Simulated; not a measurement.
# SiTe2 (1T sheet): nanoribbons, part 3 of 4

The question, for SiTe2 (1T sheet): how edge energy and gap follow a ribbon's edge and width; the parent structure is relaxed first.

DFT PBE, scalar-relativistic, plane waves, PAW.

### Step 4. The relaxation

Input file input.yaml:

```yaml
crystal:
  lattice:
    - [3.7938906463, 3.354e-07, 0.0]
    - [-1.8969456137, 3.2856055112, 0.0]
    - [0.0, 0.0, 29.179606]
  atoms:
    - { symbol: Si, position: [0.3333333333, 0.6666666667, 0.3084345964] }
    - { symbol: Te, position: [0.6666666667, 0.3333333333, 0.364115439] }
    - { symbol: Te, position: [0.0, 0.0, 0.2527537538] }
  periodic: [true, true, false]
basis:
  ecutwfc: 420
kpoints:
  mp_grid: { grid: [12, 12, 1] }
hamiltonian:
  xc: pbe
scf:
  occupations: { method: gaussian, width: 0.1 }
output:
  forces: true
  stress: true
  eigenvalues: true
  write_density: true
  write_potential: true
  elf: true
  volumetric_format: npy
relax:
  adjacent_minimum: "off"
  f_tol: 0.005
  max_steps: 80
  cell: { stress_2d_tol: 0.02 }
```

The run is started by

```console
$ dft run input.yaml --threads 4 --pin off --max-ram 11264MiB --backend cpu --events-out ev --progress --plain --runs-dir out
```

What it wrote:

```text
Warning: crystal.periodic: the lattice vector that does not repeat stood 0.000° off the slab's normal, 29.180 Å along it as the deck builds it. The run solves the slab on a vector along the normal, 30.299 Å long, with every atom where it was (on the deck's vector they left 25.93 Å outside them, and the widest stretch free of ions among them is 1.62 Å). A fractional position that the run reports is one of the run's cell, which starts as this one, and not of the deck's: it goes into a deck with that cell's vectors. The slab on that cell runs as it stands in a deck that lists each atom with its symbol and moment, types crystal.periodic and leaves out crystal.checkpoint, crystal.saddle_side, crystal.structure_sha256, crystal.space_group, crystal.setting, crystal.reduce_to_primitive, crystal.supercell, crystal.defects and each atom's wyckoff. Where those keys changed the vectors of the plane, lay the indices of each lattice_plane and lattice_line anew on these rows. Along the normal they count this vector already. An outside_sphere can name other atoms there (type this run's as sites). In the order of the run's atom list the slab is: crystal.lattice: [[3.7938906463, 3.354e-7, 0.0], [-1.8969456137, 3.2856055112, 0.0], [0.0, -0.0, 30.298980195264065]]; position: [0.3333333333, 0.6666666667, 0.2970397004031105]; position: [0.6666666667, 0.3333333333, 0.35066345401941124]; position: [0.0, 0.0, 0.2434159467868098];
Warning: RAYON_NUM_THREADS=4 ignored (pool sized by the plan → 4); use --threads N
crystal.periodic: the lattice vector that does not repeat stood 0.000° off the slab's normal, 29.180 Å along it as the deck builds it. The run solves the slab on a vector along the normal, 30.299 Å long, with every atom where it was (on the deck's vector they left 25.93 Å outside them, and the widest stretch free of ions among them is 1.62 Å). A fractional position that the run reports is one of the run's cell, which starts as this one, and not of the deck's: it goes into a deck with that cell's vectors. The slab on that cell runs as it stands in a deck that lists each atom with its symbol and moment, types crystal.periodic and leaves out crystal.checkpoint, crystal.saddle_side, crystal.structure_sha256, crystal.space_group, crystal.setting, crystal.reduce_to_primitive, crystal.supercell, crystal.defects and each atom's wyckoff. Where those keys changed the vectors of the plane, lay the indices of each lattice_plane and lattice_line anew on these rows. Along the normal they count this vector already. An outside_sphere can name other atoms there (type this run's as sites). In the order of the run's atom list the slab is: crystal.lattice: [[3.7938906463, 3.354e-7, 0.0], [-1.8969456137, 3.2856055112, 0.0], [0.0, -0.0, 30.298980195264065]]; position: [0.3333333333, 0.6666666667, 0.2970397004031105]; position: [0.6666666667, 0.3333333333, 0.35066345401941124]; position: [0.0, 0.0, 0.2434159467868098];
Engine: dft, x86_64-unknown-linux-gnu
Pseudopotentials: kind: paw
Pseudopotential: Si, paw, valence charge 4, recommended cutoff 420 eV (normal), Si.paw
Pseudopotential: Te, paw, valence charge 16, recommended cutoff 420 eV (normal), Te.paw
Functional definition: PBE
  parameter kappa = 0.804
  parameter beta = 0.06672455060314922
  exchange = pbe_x(kappa = kappa, mu = beta*pi^2/3)
  correlation = pbe_c(beta = beta)
Crystal: 3 atoms, lattice volume = 377.684 Å³
Basis set: ecut = 420 eV, 7397 PW (Γ), exchange–correlation on 54×54×432 points (8 copies of the dense FFT grid, shifted against one another)
Bands: 22, of which v1, the nominal top of the filled ones, is band 18 counted from 1 (17 counted from 0)
Symmetry: 12 space group operations
Space group: P-3m1 (ITA 164), of the structure as read, at distance tolerance 7.2e-5 Å
k-points: 19 of 144
Non-local potential: Si, projectors of the file, l = 0: 2, l = 1: 2, l = 2: 2
Non-local potential: Te, projectors of the file, l = 0: 2, l = 1: 2, l = 2: 2, l = 3: 2
PAW form: soft (Blöchl's): semilocal exchange-correlation on the pseudo side does not see the compensation charge
PAW one-centre angular grid: Si, 110 points (default); XC on 64 Gauss nodes
PAW one-centre angular grid: Te, 590 points (default); XC on 64 Gauss nodes
Initial density: superposition of atomic densities (neutral atoms: chi_scale 0, normalization atom), corrected by the library's trained network
Initial wavefunctions: pseudopotential atomic-orbital guess
Functional: x = pbe(κ = 0.804, μ = 0.2195149727645171), c = pbe(β = 0.06672455060314922)
SCF iter   1: F=—  HF=-14595.572120 eV  |F-HF|=—  |Δ(HF+E_count)|=         —  Δρ=1.05e-3  dr2=1.01e-2  ethr=1.77e-3  ⟨swp⟩=13.8  Hψ=3273  notcnv=0
preconditioner: auto → LDOS  [metal: Δε(μ)=0.046 eV  Ē_g=8.351 eV  σ=0.100 eV  W_gap=0.24  n_scr=16 (ndim 8)  ℏωp=7.6 eV  f_vac=0.750  D(μ)=1.77/eV (n_scr^D=8)  β→1.0]
SCF iter   2: F=—  HF=-14595.571153 eV  |F-HF|=—  |Δ(HF+E_count)|=   9.67e-4  Δρ=4.94e-4  dr2=2.08e-3  ethr=2.81e-5  ⟨swp⟩=3.3  Hψ=1167  notcnv=0
SCF iter   3: F=—  HF=-14595.571021 eV  |F-HF|=—  |Δ(HF+E_count)|=   1.32e-4  Δρ=2.64e-4  dr2=4.07e-4  ethr=5.78e-6  ⟨swp⟩=2.8  Hψ=843  notcnv=0
SCF iter   4: F=—  HF=-14595.570936 eV  |F-HF|=—  |Δ(HF+E_count)|=   8.55e-5  Δρ=4.29e-5  dr2=1.11e-5  ethr=1.13e-6  ⟨swp⟩=3.5  Hψ=985  notcnv=0
SCF iter   5: F=—  HF=-14595.570975 eV  |F-HF|=—  |Δ(HF+E_count)|=   3.91e-5  Δρ=1.39e-5  dr2=1.70e-6  ethr=3.09e-8  ⟨swp⟩=2.5  Hψ=703  notcnv=0
SCF iter   6: F=-14595.570975 eV  HF=-14595.570975 eV  |F-HF|=1.87e-9  |Δ(HF+E_count)|=   4.56e-7  Δρ=3.40e-6  dr2=6.33e-8  ethr=2.78e-10  ⟨swp⟩=17.0  Hψ=4845  notcnv=0
SCF 1 converged in 6 iterations: F = -14595.570975 eV  dr2 = 6.33e-8
relax step   1: F+E_penalty+E_count = -14595.57097526 eV  Δ(F+E_penalty+E_count) = +0.000e0 eV  max|allowed force component| = 1.087e-5 eV/Å  Δτ_max = 0.0000 Å  P = +0.080 N/m  Ω = 377.684 Å³  fix = [c, alpha, beta]  reactions: c +0.000 N/m  (6 SCF iters, dr2 threshold 1.00e-7 eV, accepted)
Crystal: 3 atoms, lattice volume = 378.456 Å³
Basis set: ecut = 420 eV, 7409 PW (Γ), exchange–correlation on 54×54×432 points (8 copies of the dense FFT grid, shifted against one another)
Initial density: handed on by an earlier stage of this run
Initial wavefunctions: those handed on with the density
iter 1 solved again at ethr=7.57e-8 eV; its pass at ethr=3.10e-3 eV (dr2=2.73e-5 eV) is discarded
SCF iter   1: F=—  HF=-14595.570962 eV  |F-HF|=—  |Δ(HF+E_count)|=         —  Δρ=4.69e-5  dr2=3.32e-5  ethr=7.57e-8  ⟨swp⟩=3.9  Hψ=3169  notcnv=0
preconditioner: auto → LDOS  [metal: Δε(μ)=0.030 eV  Ē_g=8.358 eV  σ=0.100 eV  W_gap=0.17  n_scr=16 (ndim 8)  ℏωp=7.6 eV  f_vac=0.749  D(μ)=1.75/eV (n_scr^D=8)  β→1.0]
SCF iter   2: F=—  HF=-14595.570953 eV  |F-HF|=—  |Δ(HF+E_count)|=   8.98e-6  Δρ=3.71e-5  dr2=1.15e-5  ethr=7.57e-8  ⟨swp⟩=3.2  Hψ=912  notcnv=0
SCF iter   3: F=—  HF=-14595.570951 eV  |F-HF|=—  |Δ(HF+E_count)|=   1.60e-6  Δρ=1.07e-5  dr2=7.66e-7  ethr=3.18e-8  ⟨swp⟩=2.8  Hψ=822  notcnv=0
SCF iter   4: F=—  HF=-14595.570985 eV  |F-HF|=—  |Δ(HF+E_count)|=   3.35e-5  Δρ=1.60e-6  dr2=9.81e-9  ethr=2.13e-9  ⟨swp⟩=3.5  Hψ=993  notcnv=0
SCF iter   5: F=-14595.570985 eV  HF=-14595.570985 eV  |F-HF|=3.92e-9  |Δ(HF+E_count)|=   4.81e-8  Δρ=4.16e-7  dr2=1.34e-9  ethr=2.53e-11  ⟨swp⟩=16.8  Hψ=3983  notcnv=0
SCF 2 converged in 5 iterations: F = -14595.570985 eV  dr2 = 1.34e-9
relax step   2: F+E_penalty+E_count = -14595.57098485 eV  Δ(F+E_penalty+E_count) = -9.589e-6 eV  max|allowed force component| = 1.257e-2 eV/Å  Δτ_max = 0.0022 Å  P = +0.003 N/m  Ω = 378.456 Å³  energy of the carried Pulay correction = -2.790e-5 eV  fix = [c, alpha, beta]  reactions: c +0.000 N/m  (5 SCF iters, dr2 threshold 9.11e-9 eV, accepted)
Crystal: 3 atoms, lattice volume = 378.967 Å³
iter 1 solved again at ethr=1.52e-7 eV; its pass at ethr=3.10e-3 eV (dr2=5.49e-5 eV) is discarded
SCF iter   1: F=—  HF=-14595.570724 eV  |F-HF|=—  |Δ(HF+E_count)|=         —  Δρ=1.12e-4  dr2=5.22e-5  ethr=1.52e-7  ⟨swp⟩=3.2  Hψ=3050  notcnv=0
preconditioner: auto → LDOS  [metal: Δε(μ)=0.019 eV  Ē_g=8.338 eV  σ=0.100 eV  W_gap=0.10  n_scr=16 (ndim 8)  ℏωp=7.6 eV  f_vac=0.749  D(μ)=1.76/eV (n_scr^D=8)  β→1.0]
SCF iter   2: F=—  HF=-14595.570709 eV  |F-HF|=—  |Δ(HF+E_count)|=   1.51e-5  Δρ=3.05e-5  dr2=4.59e-6  ethr=1.45e-7  ⟨swp⟩=3.0  Hψ=895  notcnv=0
SCF iter   3: F=—  HF=-14595.570743 eV  |F-HF|=—  |Δ(HF+E_count)|=   3.46e-5  Δρ=2.14e-5  dr2=2.70e-6  ethr=1.28e-8  ⟨swp⟩=2.9  Hψ=858  notcnv=0
SCF iter   4: F=—  HF=-14595.570743 eV  |F-HF|=—  |Δ(HF+E_count)|=   5.37e-7  Δρ=4.25e-6  dr2=1.09e-7  ethr=7.50e-9  ⟨swp⟩=2.9  Hψ=881  notcnv=0
SCF iter   5: F=-14595.570743 eV  HF=-14595.570743 eV  |F-HF|=1.21e-8  |Δ(HF+E_count)|=   8.56e-8  Δρ=1.17e-6  dr2=6.81e-9  ethr=2.74e-11  ⟨swp⟩=14.7  Hψ=4551  notcnv=0
SCF 3 converged in 5 iterations: F = -14595.570743 eV  dr2 = 6.81e-9
relax step   3: F+E_penalty+E_count = -14595.57074275 eV  Δ(F+E_penalty+E_count) = +2.421e-4 eV  max|allowed force component| = 4.288e-2 eV/Å  Δτ_max = 0.0053 Å  P = -0.120 N/m  Ω = 378.967 Å³  energy of the carried Pulay correction = -4.636e-5 eV  fix = [c, alpha, beta]  (5 SCF iters, dr2 threshold 9.87e-9 eV, rejected (line search))
Crystal: 3 atoms, lattice volume = 378.359 Å³
iter 1 solved again at ethr=1.11e-7 eV; its pass at ethr=3.10e-3 eV (dr2=3.99e-5 eV) is discarded
SCF iter   1: F=—  HF=-14595.570986 eV  |F-HF|=—  |Δ(HF+E_count)|=         —  Δρ=8.84e-5  dr2=3.85e-5  ethr=1.11e-7  ⟨swp⟩=3.2  Hψ=3052  notcnv=0
preconditioner: auto → LDOS  [metal: Δε(μ)=0.025 eV  Ē_g=8.356 eV  σ=0.100 eV  W_gap=0.14  n_scr=16 (ndim 8)  ℏωp=7.6 eV  f_vac=0.749  D(μ)=1.76/eV (n_scr^D=8)  β→1.0]
SCF iter   2: F=—  HF=-14595.570973 eV  |F-HF|=—  |Δ(HF+E_count)|=   1.34e-5  Δρ=1.86e-5  dr2=1.29e-6  ethr=1.07e-7  ⟨swp⟩=2.7  Hψ=641  notcnv=0
SCF iter   3: F=—  HF=-14595.571006 eV  |F-HF|=—  |Δ(HF+E_count)|=   3.36e-5  Δρ=9.54e-6  dr2=4.63e-7  ethr=3.58e-9  ⟨swp⟩=3.1  Hψ=918  notcnv=0
SCF iter   4: F=—  HF=-14595.571006 eV  |F-HF|=—  |Δ(HF+E_count)|=   1.41e-7  Δρ=3.13e-6  dr2=5.95e-8  ethr=1.29e-9  ⟨swp⟩=2.9  Hψ=837  notcnv=0
SCF iter   5: F=—  HF=-14595.571006 eV  |F-HF|=—  |Δ(HF+E_count)|=   4.16e-8  Δρ=1.01e-6  dr2=5.56e-9  ethr=1.65e-10  ⟨swp⟩=3.0  Hψ=930  notcnv=0
SCF iter   6: F=—  HF=-14595.571006 eV  |F-HF|=—  |Δ(HF+E_count)|=   6.31e-9  Δρ=2.54e-7  dr2=3.46e-10  ethr=1.54e-11  ⟨swp⟩=3.6  Hψ=970  notcnv=0
SCF iter   7: F=—  HF=-14595.571006 eV  |F-HF|=—  |Δ(HF+E_count)|=  9.19e-10  Δρ=5.37e-8  dr2=1.27e-11  ethr=1.00e-12  ⟨swp⟩=3.6  Hψ=960  notcnv=0
SCF iter   8: F=-14595.571006 eV  HF=-14595.571006 eV  |F-HF|=1.46e-11  |Δ(HF+E_count)|=  8.64e-10  Δρ=7.37e-9  dr2=2.56e-13  ethr=1.00e-12  ⟨swp⟩=10.7  Hψ=2787  notcnv=0
SCF 4 converged in 8 iterations: F = -14595.571006 eV  dr2 = 2.56e-13
relax step   4: F+E_penalty+E_count = -14595.57100619 eV  Δ(F+E_penalty+E_count) = -2.135e-5 eV  max|allowed force component| = 5.608e-5 eV/Å  Δτ_max = 0.0014 Å  P = -0.000 N/m  Ω = 378.359 Å³  energy of the carried Pulay correction = -2.442e-5 eV  fix = [c, alpha, beta]  reactions: c -0.000 N/m  (8 SCF iters, accepted)
Initial wavefunctions: pseudopotential atomic-orbital guess (no wavefunctions were taken with the density)
iter 1 solved again at ethr=1.27e-6 eV; its pass at ethr=3.10e-3 eV (dr2=4.56e-4 eV) is discarded
SCF iter   1: F=—  HF=-14595.570841 eV  |F-HF|=—  |Δ(HF+E_count)|=         —  Δρ=1.09e-5  dr2=1.21e-8  ethr=1.27e-6  ⟨swp⟩=4.6  Hψ=4743  notcnv=0
eigensolver tolerance schedule: the retry pair's looser diagonalisation over-reported the residual by 37621.37 of it (diagonalisation noise at an unbounded share of the residual, at the tolerance the schedule requests for it); recorded, not acted on — ethr = c·dr2/N_el stays at c = 1.0e-1
preconditioner: auto → LDOS  [metal: Δε(μ)=0.026 eV  Ē_g=8.356 eV  σ=0.100 eV  W_gap=0.14  n_scr=16 (ndim 8)  ℏωp=7.6 eV  f_vac=0.749  D(μ)=1.76/eV (n_scr^D=8)  β→1.0]
SCF iter   2: F=—  HF=-14595.571033 eV  |F-HF|=—  |Δ(HF+E_count)|=   1.92e-4  Δρ=9.80e-7  dr2=5.35e-9  ethr=3.37e-11  ⟨swp⟩=6.7  Hψ=1720  notcnv=0
SCF iter   3: F=—  HF=-14595.571031 eV  |F-HF|=—  |Δ(HF+E_count)|=   2.59e-6  Δρ=6.37e-7  dr2=4.54e-10  ethr=1.49e-11  ⟨swp⟩=2.6  Hψ=813  notcnv=0
SCF iter   4: F=—  HF=-14595.571033 eV  |F-HF|=—  |Δ(HF+E_count)|=   2.31e-6  Δρ=1.82e-7  dr2=1.29e-10  ethr=1.26e-12  ⟨swp⟩=3.5  Hψ=921  notcnv=0
SCF iter   5: F=—  HF=-14595.571033 eV  |F-HF|=—  |Δ(HF+E_count)|=   2.10e-7  Δρ=6.97e-8  dr2=1.36e-11  ethr=1.00e-12  ⟨swp⟩=3.1  Hψ=876  notcnv=0
SCF iter   6: F=-14595.571033 eV  HF=-14595.571033 eV  |F-HF|=1.56e-8  |Δ(HF+E_count)|=   6.05e-8  Δρ=1.96e-8  dr2=8.79e-13  ethr=1.00e-12  ⟨swp⟩=13.7  Hψ=2972  notcnv=0
SCF 5 converged in 6 iterations: F = -14595.571033 eV  dr2 = 8.79e-13
relax step   5: F+E_penalty+E_count = -14595.57103336 eV  Δ(F+E_penalty+E_count) = -2.717e-5 eV  max|allowed force component| = 6.237e-5 eV/Å  Δτ_max = 0.0000 Å  P = -0.000 N/m  Ω = 378.359 Å³  fix = [c, alpha, beta]  reactions: c -0.000 N/m  stress off target by 2.50e-4 N/m on what of the cell is left free  SCF on the basis re-selected at this cell (its energy is not comparable with the rows above)  (6 SCF iters)
basis re-selected at this cell: Δ(F+E_penalty+E_count) = -2.717e-5 eV, ΔP = +0.000 N/m vs the last step (what re-selecting the basis moved, of the pressure what is left beyond the Pulay correction that the steps carried, after the strain that the cell walked since its last selection, with what the two solves' SCF thresholds leave and, on support functions, any second-order correction that the steps lacked; it is no measure of the basis error at this ecutwfc). This SCF's stress stands 2.50e-4 N/m from its target on what of the cell is left free (relax.cell.stress_2d_tol is 2.00e-2 N/m) and its largest allowed force component is 6.24e-5 eV/Å (relax.f_tol is 5.00e-3 eV/Å): within both
WARN: The output density's exchange-correlation potential varies sharply where the density is thin. Do not read a vacuum level from v_tot or v_xc, or from such a field of the output density. On a cell that repeats whose density bears no net charge and no dipole along the vacuum's axis use v_es (v_loc + v_h of the components); under efield.dipole_correction with no amplitude use v_es + v_field, which holds any external_charges[].barrier, or the levels of the report's work_function block, which leave it out; under a non-zero efield.amplitude the vacuum is tilted and has no level; on a cell that repeats and bears such a dipole with no correction it is tilted too, and efield.dipole_correction with no amplitude gives each side of its ramp a level where efield: is served; in a cell that repeats whose density bears a net charge (total_charge, or a fill off its count) it is curved and has none; of a slab under crystal.periodic whose density bears no net charge use v_es, which has a level on each side, short of where the two are joined; of another it falls or rises all the way out and has none; of a slab beside external_charges read slab_vacuum_level instead, which it has where they leave it neutral. The grid or the basis barely resolves most such structure, and the values can differ between equally converged runs; as a rule a tighter scf.convergence.dr2_threshold does not remove it. Where the density itself ripples (under the LDA too) a higher basis.ecutwfc lessens it. The files hold the spikes' plane waves up to the density's cutoff. Files: v_tot_of_output_density and the like, and their columns of v_z.tsv (output.write_potential); v_xc_of_output_density and the like, and their columns of v_comp_z.tsv (output.write_potential_components). Measured: with its Gaussian average of σ = 0.25 Å subtracted twice, the exchange-correlation potential is over 0.1 eV at 2 of the grid points where the equally averaged density (valence and model cores) is under 1e-3 e/Å³, and 0.115 eV at the most among them, at an averaged density of 6.0e-10 e/Å³. See output.write_potential in the manual, Limitations
SCF converged after 6 iterations
Free energy (F): -14595.571033 eV
Harris-Foulkes:  -14595.571033 eV  (|F-HF|=1.56e-8)
Internal energy: -14595.562255 eV  (E = F + TS)
E sigma→0 (E₀):  -14595.566644 eV
Entropy (-TS):   -0.008778 eV (-2.926 meV/atom)
Fermi energy:    -4.825361 eV
--- Per-component energies (eV) ---
  E_band       = -989.764633
  E_kinetic    = 401.341890
  E_local      = -56241.491902  (includes V_loc(G=0)·N_el)
  E_nonlocal   = -595.959268
  E_hartree    = 28231.656333
  E_xc         = -303.431604
  E_vxc        = -254.594879  (∫ρ·V_xc dr)
  E_paw        = -9837.174423  (= ΣΔE_a)
  E_vpaw       = -762.372719  (= ΣTr[D̂ρ^β])
  E_aug_tail   = -0.000384  (compensation charges beyond the density's cutoff)
  E_ewald      = 23749.497103
  E_smearing   = -0.008778  (= −TS)
  E_closure    = -0.000000  (closes the sum)
  Σ components = -14595.571033   (vs F -14595.571033, Δ=0.00e0)
--- Forces (eV/Å), atoms counted from 1 ---
  atom   1  Si     0.00000000    -0.00000000     0.00000000
  atom   2  Te     0.00000000     0.00000000    -0.00006237
  atom   3  Te    -0.00000000    -0.00000000     0.00006237
  max |Σ_I F_I| component: 1.32e-31 eV/Å
--- 2D stress c σ (N/m, compression-positive) ---
       -0.000250      -0.000000       0.000000
       -0.000000      -0.000250      -0.000000
        0.000000      -0.000000      -0.000000
  P = ½ c Tr σ = -0.0002 N/m
--- Band table (eV; the first three rows and the last of 19) ---
  k-point 0: bands = ["-41.4712", "-41.4712", "-41.4709", "-41.4709", "-41.4253", "-41.4253", "-41.4231", "-41.4231", "-41.4126", "-41.4114", "-18.1628", "-16.3823", "-10.9340", "-6.7277", "-5.4235", "-5.4235", "-4.8331", "-4.8331", "-3.5555", "-1.8101", "-1.6047", "-1.6047"]
  k-point 1: bands = ["-41.4712", "-41.4709", "-41.4707", "-41.4704", "-41.4255", "-41.4254", "-41.4233", "-41.4231", "-41.4123", "-41.4111", "-18.0790", "-16.3195", "-10.9099", "-6.6848", "-6.3420", "-5.7849", "-5.3020", "-4.6713", "-3.0081", "-1.8897 (-1.8897°)", "-1.4931", "-1.2135"]
  k-point 2: bands = ["-41.4713", "-41.4709", "-41.4692", "-41.4689", "-41.4260", "-41.4256", "-41.4240", "-41.4232", "-41.4115", "-41.4103", "-17.8307", "-16.1399", "-10.8901", "-7.6976", "-6.6365", "-6.3488", "-6.2191", "-4.6641", "-3.1876", "-1.6877", "-1.1502", "-0.5312"]
  k-point 18: bands = ["-41.4671", "-41.4665", "-41.4661", "-41.4661", "-41.4286", "-41.4264", "-41.4264", "-41.4244", "-41.4070", "-41.4070", "-15.4015", "-15.4015", "-12.9373", "-9.2749", "-9.2749", "-9.1039", "-6.2416", "-6.2416", "-4.2129", "-0.8096", "-0.8096", "-0.2603"]
  ° read free of the cell's end (the report's vacuum.weakly_bound_levels)
--- Relaxed structure (4 steps of the walk, 3 accepted, 1 SCFs on fresh bases) ---
  F+E_penalty+E_count = -14595.57103336 eV   max|allowed force component| = 6.237e-5 eV/Å   (the final SCF, on the basis selected at the relaxed cell)
  cell:  # Å, volume = 378.3593 Å³
    - [3.797282411058827, 3.357490145875463e-7, 6.819714120094862e-82]
    - [-1.8986414962965894, 3.28854286544626, -1.3639428240189722e-81]
    - [5.446398801906983e-81, -9.433437516941537e-81, 30.298980195264065]
  atoms:
    - { symbol: Si, position: [0.33333333333333337, 0.6666666666666666, 0.29703970040311056] }
    - { symbol: Te, position: [0.6666666666666667, 0.3333333333333333, 0.3506375642302202] }
    - { symbol: Te, position: [-8.042262150585762e-34, -7.651749753878128e-21, 0.24344183657600094] }
```

Run time: 17 s. Hardware: 4 threads of AMD EPYC 7R43 (Zen 3), shared host; peak memory 0.83 GiB.

Step by step:

```csv
step,E - E(step 1) (eV/cell),largest force component (eV/Å),pressure (GPa),volume (Å³)
1,0.0000,0.0000,n/a,377.68
2,0.0000,0.0126,n/a,378.46
3,0.0002,0.0429,n/a,378.97
4,0.0000,0.0001,n/a,378.36
5,-0.0001,0.0001,n/a,378.36
```

Step 1 is the start. Step 5 repeats the geometry before it on a plane-wave basis chosen anew for that cell, so its energy need not be comparable with the rows above. Step 3 was tried and not accepted.

|  | before | after | change |
| --- | --- | --- | --- |
| a (Å) | 3.794 | 3.797 | +0.1 % |
| b (Å) | 3.794 | 3.797 | +0.1 % |
| shortest distance (Å) | 2.727 | 2.728 | 0.0 % |
| space group (0.01 Å) | P-3m1 | P-3m1 | same |

Forces and stress were held to the start's 12 operations: a distortion of lower symmetry was not tested.

Density in a lattice plane of the grid's cell (edges 3.80 and 30.30 Å, at 0.333 of the third edge), which holds Te.

Values in e/Å³, 12 rows by 6 columns:
```
0.00 0.00 0.00 0.00 0.00 0.00
0.00 0.00 0.00 0.00 0.00 0.00
0.00 0.00 0.00 0.00 0.00 0.00
0.00 0.00 0.00 0.00 0.00 0.00
0.00 0.00 0.00 0.00 0.00 0.00
0.00 0.00 0.00 0.00 0.00 0.00
0.01 0.00 0.01 0.02 0.03 0.02
0.28 0.14 0.28 1.27 5.60 1.20
0.30 0.49 0.29 0.10 0.05 0.10
0.00 0.00 0.00 0.00 0.00 0.00
0.00 0.00 0.00 0.00 0.00 0.00
0.00 0.00 0.00 0.00 0.00 0.00
```
Columns run along the first of these edges and rows up along the second, over one cell in 6 and 12 even steps from the bottom left corner. Atoms in the plane (fractional): Te at (0.67, 0.35).

ELF in the same plane.

Ten even steps from '0' (0.00) to '9' (0.82):
```
000000
000000
000000
000000
000000
000000
000000
000000
000000
000000
000000
404999
616303
565333
676202
575101
000000
000000
000000
000000
```
Columns run along the first of these edges and rows up along the second, over one cell in 6 and 20 even steps from the bottom left corner. Atoms in the plane (fractional): Te at (0.67, 0.35).

Both are smooth fields of the valence electrons: close to the nuclei they are not physical.

The highest ELF values outside the cores: 0.83 beside Te, off the lines to its neighbours, 1.4 Å from Te; 0.83 on the Si–Te line, 1.0 Å from Si.

### Step 5. The zigzag ribbon, N = 4

The ribbon is cut from the relaxed sheet, periodic along c; N counts formula units a period. The edge energy is the mean of both edges over the sheet, -4865.1889 eV an atom.

The cell holds 4 Si, 8 Te: a = 21.100 Å, b = 12.500 Å, c = 3.797 Å, α = 90.00°, β = 90.00°, γ = 90.00°.

[end of part 3 of 4]
